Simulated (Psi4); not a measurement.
# CaI (SMILES [Ca][I]), step by step

Aim: a geometry optimisation (UBLYP/def2-SVP), then the harmonic vibrations, then the energy (UMP2/def2-TZVPP), then the vertical excitations (TDA-BLYP/def2-SVP) of CaI. 

The results are computed with Psi4 1.11.

### Step 1. The system as given

CaI: 2 atoms, total charge 0, spin state doublet. SMILES: `[Ca][I]`. All atoms were displaced at random from a relaxed shape. The run starts from this shape.

Bond lengths: Ca1–I2 2.755 Å.

### Step 2. A geometry optimisation at UBLYP/def2-SVP (density fitting, core potential) (run 1)

cai.in reads:

```
memory 1600 MB

molecule geom {
  0 2
  Ca
  I 1 2.755145
  symmetry c1
}

set globals {
  reference uks
  geom_maxiter 60
}

result = optimize('blyp/def2-SVP')
```

On the command line:

```console
$ psi4 -i cai.in -o cai.out -n 1
```

cai.out, cut to the lines that bear on the results:

```text
[...]
    !!!  WARNING: ECP capability is in beta. Please check occupations closely.  !!!
[...]
  Running in c1 symmetry.
[...]
  Nuclear repulsion =   96.034366733874293
[...]
  Multiplicity = 2
[...]
  Nalpha       = 23
  Nbeta        = 22
[...]
    Number of basis functions: 50
[...]
   @DF-UKS iter   1:  -974.90840610402302   -2.58542e+00   1.24311e-02 ADIIS/DIIS
[...]
    !!!  WARNING: ECP capability is in beta. Please check occupations closely.  !!!
[...]
   @DF-UKS iter   6:  -975.20243372274979   -7.16227e-12   6.88399e-09 DIIS
[...]
   @S^2 Observed:                7.501480001E-01
[...]
    Orbital Energies [Eh]
    ---------------------
    Alpha Occupied:
       1A   -144.416834     2A    -15.085452     3A    -12.298520
       4A    -12.298520     5A    -12.296470     6A     -6.557322
       7A     -4.618301     8A     -4.615466     9A     -4.615466
      10A     -1.755120    11A     -1.753885    12A     -1.753885
      13A     -1.751251    14A     -1.751197    15A     -1.707478
      16A     -1.028615    17A     -1.028615    18A     -1.024561
      19A     -0.578025    20A     -0.231255    21A     -0.203142
      22A     -0.203142    23A     -0.134372
    Alpha Virtual:
      24A     -0.069139    25A     -0.069138    26A     -0.065904
[...]
  @DF-UKS Final Energy:  -975.20243372274979
   => Energetics <=
    Nuclear Repulsion Energy =             93.1971630066900332
    One-Electron Energy =               -1632.3413551877988539
    Two-Electron Energy =                 622.2569320350155522
    DFT Exchange-Correlation Energy =     -58.3151735766565835
    Empirical Dispersion Energy =           0.0000000000000000
    VV10 Nonlocal Energy =                  0.0000000000000000
    Total Energy =                       -975.2024337227497881
  UHF NO Occupations:
  HONO-2 :   21  A 1.9999899
  HONO-1 :   22  A 1.9999565
[...]
 Multipole Moments:
 ------------------------------------------------------------------------------------
     Multipole            Electronic (a.u.)      Nuclear  (a.u.)        Total (a.u.)
 ------------------------------------------------------------------------------------
 L = 1.  Multiply by 2.5417464519 to convert [e a0] to [Debye]
 Dipole X            :          0.0000000            0.0000000            0.0000000
 Dipole Y            :          0.0000000            0.0000000            0.0000000
 Dipole Z            :         47.6678864          -49.4814333           -1.8135469
 Magnitude           :                                                    1.8135469
[...]
  -Total Gradient:
     Atom            X                  Y                   Z
    ------   -----------------  -----------------  -----------------
       1       -0.000000000000    -0.000000000000     0.000093387531
       2        0.000000000000     0.000000000000     0.000169462973
[...]
    Final optimized geometry and variables:
    Molecular point group: c1
    Full point group: C_inf_v
    Geometry (in Angstrom), charge = 0, multiplicity = 2:
    CA
    I             1    2.839020
    Psi4 run time: 0:00:07.21
[...]
```

The script printed:

```text
Optimizer: Optimization complete!
```

It took 8.7 s on 1 thread of Intel Xeon 6975P-C (Granite Rapids), shared host; peak memory 0.34 GiB.

Step by step:

| step | energy from the first frame kept (eV) | largest force (eV/Å) |
| --- | --- | --- |
| 0 | 0.0000 | 0.5897 |
| 1 | -0.0228 | 0.1187 |
| 2 | -0.0237 | 0.0219 |
| 3 | -0.0237 | 0.0087 |

After the run. Bond lengths: Ca1–I2 2.839 Å.

### Step 3. Vibrational wavenumbers at UBLYP/def2-SVP (density fitting, core potential) (run 2)

calc.inp reads:

```
memory 1.6 GB

molecule m {
  0 2
  Ca     0.060606     0.078035    -0.011069
  I     -0.002210     0.022470     2.826712
  symmetry c1
}

set {
  basis                      def2-SVP
  reference                  uks
  t                          400.0
  rotational_symmetry_number 1
}

result, w = freq("blyp", return_wfn=True)
```

On the command line:

```console
$ psi4 calc.inp calc.out -n 1
```

calc.out, cut to the lines that bear on the results:

```text
[...]
  Running in c1 symmetry.
[...]
  Nuclear repulsion =   93.197162834676334
[...]
  Multiplicity = 2
[...]
  Nalpha       = 23
  Nbeta        = 22
[...]
    Number of basis functions: 50
[...]
   @DF-UKS iter   1:  -974.90301172059515   -2.63370e+00   1.24999e-02 DIIS/ADIIS
[...]
   @DF-UKS iter  12:  -975.20243358751850   -2.04636e-12   9.79814e-09 DIIS
[...]
   @S^2 Observed:                7.501479645E-01
[...]
  @DF-UKS Final Energy:  -975.20243358751850
   => Energetics <=
    Nuclear Repulsion Energy =             93.2129207527136856
    One-Electron Energy =               -1632.3731090844130449
    Two-Electron Energy =                 622.2730047157032232
    DFT Exchange-Correlation Energy =     -58.3152499715222987
    Empirical Dispersion Energy =           0.0000000000000000
    VV10 Nonlocal Energy =                  0.0000000000000000
    Total Energy =                       -975.2024335875184988
  UHF NO Occupations:
  HONO-2 :   21  A 1.9999899
  HONO-1 :   22  A 1.9999565
[...]
 Multipole Moments:
 ------------------------------------------------------------------------------------
     Multipole            Electronic (a.u.)      Nuclear  (a.u.)        Total (a.u.)
 ------------------------------------------------------------------------------------
 L = 1.  Multiply by 2.5417464519 to convert [e a0] to [Debye]
 Dipole X            :          0.0000003            0.0000000            0.0000003
 Dipole Y            :          0.0000002           -0.0000000            0.0000002
 Dipole Z            :         47.6602600          -49.4730684           -1.8128084
 Magnitude           :                                                    1.8128084
[...]
  -Total Gradient:
     Atom            X                  Y                   Z
    ------   -----------------  -----------------  -----------------
       1        0.000000000432     0.000000000280     0.000149802411
       2       -0.000000000427    -0.000000000277     0.000112858809
[...]
  ==> Harmonic Vibrational Analysis <==
[...]
  Freq [cm^-1]                 232.5478
[...]
  IR activ [km/mol]            21.3462
[...]
  Total E_0, Enthalpy at 0 [K]                                                         -975.20190394 [Eh]
[...]
  Total H, Enthalpy at  400.00 [K]                                                     -975.19666045 [Eh]
[...]
  Total G, Gibbs energy at  400.00 [K]                                                 -975.23807464 [Eh]
[...]
```

The script printed:

```text
Warning: used thermodynamics relations inappropriate for low-frequency modes: ['232.5478']
```

Wall time 16 s (1 thread of Intel Xeon 6975P-C (Granite Rapids), shared host); peak memory 0.36 GiB.

### Step 4. A single-point energy at UMP2/def2-TZVPP (density fitting, core potential, density fitting for correlation) (run 3)

cai.sdf reads:

```

     RDKit          3D

  2  1  0  0  0  0  0  0  0  0999 V2000
    0.0606    0.0780   -0.0111 Ca  0  0  0  0  0  1  0  0  0  0  0  0
   -0.0022    0.0225    2.8267 I   0  0  0  0  0  0  0  0  0  0  0  0
  2  1  1  0
M  RAD  1   1   2
M  END
$$$$
```

cai.py reads:

```python
import psi4
from rdkit import Chem

psi4.set_memory(1600000000)
psi4.set_num_threads(1)
psi4.core.set_output_file('run.log', False)

rd = Chem.SDMolSupplier('cai.sdf', removeHs=False, sanitize=False)[0]
xyz = rd.GetConformer().GetPositions()
atoms = '\n'.join(f'{a.GetSymbol()} {x:.4f} {y:.4f} {z:.4f}' for a, (x, y, z) in zip(rd.GetAtoms(), xyz))
mol = psi4.geometry('0 2\n' + atoms + '')

psi4.set_options(dict(basis='def2-TZVPP', reference='uhf', num_frozen_docc=9))

e = psi4.energy("mp2", molecule=mol)
print(f'mp2 energy: {e:.10f} Eh')
for k, v in sorted(psi4.core.scalar_variables().items()):
    print(f'{k:45s} {v:18.10f}')
```

On the command line:

```console
$ python cai.py
```

run.log, cut to the lines that bear on the results:

```text
[...]
    !!!  WARNING: ECP capability is in beta. Please check occupations closely.  !!!
[...]
  Running in c2v symmetry.
[...]
  Nuclear repulsion =   93.196592749982457
[...]
  Multiplicity = 2
[...]
  Nalpha       = 23
  Nbeta        = 22
[...]
    Number of basis functions: 86
[...]
   @DF-UHF iter   1:  -973.32101402869876   -3.20468e+00   1.32683e-02 DIIS/ADIIS
[...]
   @DF-UHF iter  13:  -973.50464233679338   -2.38742e-12   7.16299e-09 DIIS
[...]
   @S^2 Observed:                7.506456184E-01
[...]
    Orbital Energies [Eh]
    ---------------------
    Alpha Occupied:
       1A1  -149.384314     2A1   -16.842870     3A1   -13.649992
       1B2   -13.649689     1B1   -13.649689     4A1    -7.681533
       5A1    -5.530516     2B2    -5.529315     2B1    -5.529315
       6A1    -2.270118     7A1    -2.224790     3B1    -2.224089
       3B2    -2.224089     8A1    -2.222947     1A2    -2.222947
       9A1    -1.368535     4B2    -1.367920     4B1    -1.367920
      10A1    -0.835055    11A1    -0.377088     5B2    -0.342482
       5B1    -0.342482    12A1    -0.224243
    Alpha Virtual:
       6B1     0.008134     6B2     0.008134    13A1     0.038056
[...]
  @DF-UHF Final Energy:  -973.50464233679338
   => Energetics <=
    Nuclear Repulsion Energy =             93.1965927499824573
    One-Electron Energy =               -1631.5427266173519456
    Two-Electron Energy =                 564.8414915305760360
    Total Energy =                       -973.5046423367933812
  UHF NO Occupations:
  HONO-2 :    5 B1 1.9999404
  HONO-1 :   11 A1 1.9998476
  HONO-0 :   12 A1 1.0000000
  LUNO+0 :   13 A1 0.0001524
  LUNO+1 :    6 B1 0.0000596
[...]
 Multipole Moments:
 ------------------------------------------------------------------------------------
     Multipole            Electronic (a.u.)      Nuclear  (a.u.)        Total (a.u.)
 ------------------------------------------------------------------------------------
 L = 1.  Multiply by 2.5417464519 to convert [e a0] to [Debye]
 Dipole X            :          0.0000000            0.0000000            0.0000000
 Dipole Y            :          0.0000000            0.0000000            0.0000000
 Dipole Z            :         47.8097469          -49.4817361           -1.6719892
 Magnitude           :                                                    1.6719892
[...]
```

On the terminal:

```text
mp2 energy: -974.1861337200 Eh
CURRENT CORRELATION ENERGY                         -0.6814913832
CURRENT ENERGY                                   -974.1861337200
CURRENT REFERENCE ENERGY                         -973.5046423368
CUSTOM SCS-MP2 CORRELATION ENERGY                  -0.6106396653
CUSTOM SCS-MP2 TOTAL ENERGY                      -974.1152820021
DD SOLVATION ENERGY                                 0.0000000000
HF KINETIC ENERGY                                 790.5053753782
HF POTENTIAL ENERGY                             -1764.0100177150
HF TOTAL ENERGY                                  -973.5046423368
HF VIRIAL RATIO                                     2.2314965497
MP2 CORRELATION ENERGY                             -0.6814913832
MP2 DOUBLES ENERGY                                 -0.6814913832
MP2 OPPOSITE-SPIN CORRELATION ENERGY               -0.4424721587
MP2 SAME-SPIN CORRELATION ENERGY                   -0.2390192245
MP2 SINGLES ENERGY                                 -0.0000000000
MP2 TOTAL ENERGY                                 -974.1861337200
NUCLEAR REPULSION ENERGY                           93.1965927500
ONE-ELECTRON ENERGY                             -1631.5427266174
PCM POLARIZATION ENERGY                             0.0000000000
PE ENERGY                                           0.0000000000
SCF ITERATION ENERGY                             -973.5046423368
SCF ITERATIONS                                     13.0000000000
SCF TOTAL ENERGY                                 -973.5046423368
SCS-MP2 CORRELATION ENERGY                         -0.6106396653
SCS-MP2 TOTAL ENERGY                             -974.1152820021
TWO-ELECTRON ENERGY                               564.8414915306
```

Run time: 2.2 s. Hardware: 1 thread of Intel Xeon 6975P-C (Granite Rapids), shared host; peak memory 0.3 GiB.

(Part 1 of 2 ends here.)
